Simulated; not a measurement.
Debugging vertical spin-state energies of CH₅BOS, SMILES CB(O)S (Python API).

Script `ch5bos_spin.py`:
```python
# -*- coding: utf-8 -*-
import dft as az


def main():
    geometry_ang = [
        ('C', (0.21769, 0.85792, -0.66519)),
        ('B', (0.09693, -0.49814, 0.14741)),
        ('O', (0.86358, -1.53507, -0.17889)),
        ('S', (-1.09697, -0.64569, 1.52724)),
        ('H', (-0.71163, 1.09499, -1.18059)),
        ('H', (0.44027, 1.70143, -0.01405)),
        ('H', (1.00293, 0.79831, -1.41305)),
        ('H', (0.78221, -2.35242, 0.31396)),
        ('H', (-1.59501, 0.57867, 1.46317)),
    ]
    system = az.Crystal.molecule()
    for symbol, xyz in geometry_ang:
        system = system.atom(symbol, xyz)

    setup = (
        system.calculation()
        .basis(gaussian='cc-pVTZ')
        .functional('cam_b3lyp')
        .hubbard('C', 'p', u_eff=4.0)
    )
    found = {}
    for unpaired in [0, 2]:
        r = setup.spin('collinear', total=unpaired).run(threads=1, backend='cpu').report
        s = unpaired / 2
        found[unpaired] = r['free_energy_ev']
        print(f'2S+1 = {unpaired + 1}: E = {found[unpaired]:.5f} eV, <S^2> = {abs(r["mean_field"]["state"]["spin_squared"]):.3f} (pure state {s * (s + 1):.2f})')
    lowest = min(found, key=found.get)
    for unpaired, e in found.items():
        print(f'multiplicity {unpaired + 1}: {96.485332 * (e - found[lowest]):.1f} kJ/mol above the lowest')


if __name__ == '__main__':
    main()
```

```console
$ python ch5bos_spin.py
Traceback (most recent call last):
  File "ch5bos_spin.py", line 39, in <module>
    main()
    ~~~~^^
  File "ch5bos_spin.py", line 29, in main
    r = setup.spin('collinear', total=unpaired).run(threads=1, backend='cpu').report
        ~~~~~~~~~~~~~~~~~~~~~~~~~~~~~~~~~~~~~~~~~~~^^^^^^^^^^^^^^^^^^^^^^^^^^
  ...
dft.RefusalError: invalid value for `basis.gaussian`: such a run doesn't read hamiltonian.hubbard; remove what it names
```
(Library frames cut from the traceback.)

What is wrong, and how is it mended?

The fault: a Hubbard U isn't read in a Gaussian basis. The correction:

```diff
--- before
+++ after
@@ -24,3 +24,2 @@
         .functional('cam_b3lyp')
-        .hubbard('C', 'p', u_eff=4.0)
     )
```

After the fix:

Running `python ch5bos_spin.py` prints:
```text
2S+1 = 1: E = -14680.28614 eV, <S^2> = 0.000 (pure state 0.00)
2S+1 = 3: E = -14674.23638 eV, <S^2> = 2.007 (pure state 2.00)
multiplicity 1: 0.0 kJ/mol above the lowest
multiplicity 3: 583.7 kJ/mol above the lowest
```

Reading the output:
- Total energies depend on the basis set; only differences at equal settings carry meaning.
- The geometry is a force-field or estimated start, not a minimum of this method, and the basis set is short of its limit. All parts are taken at fixed geometry, without zero-point energy.
- It ran for 48 s on 1 thread of Arm Neoverse V2, on a shared host, peak memory 0.8 GiB.
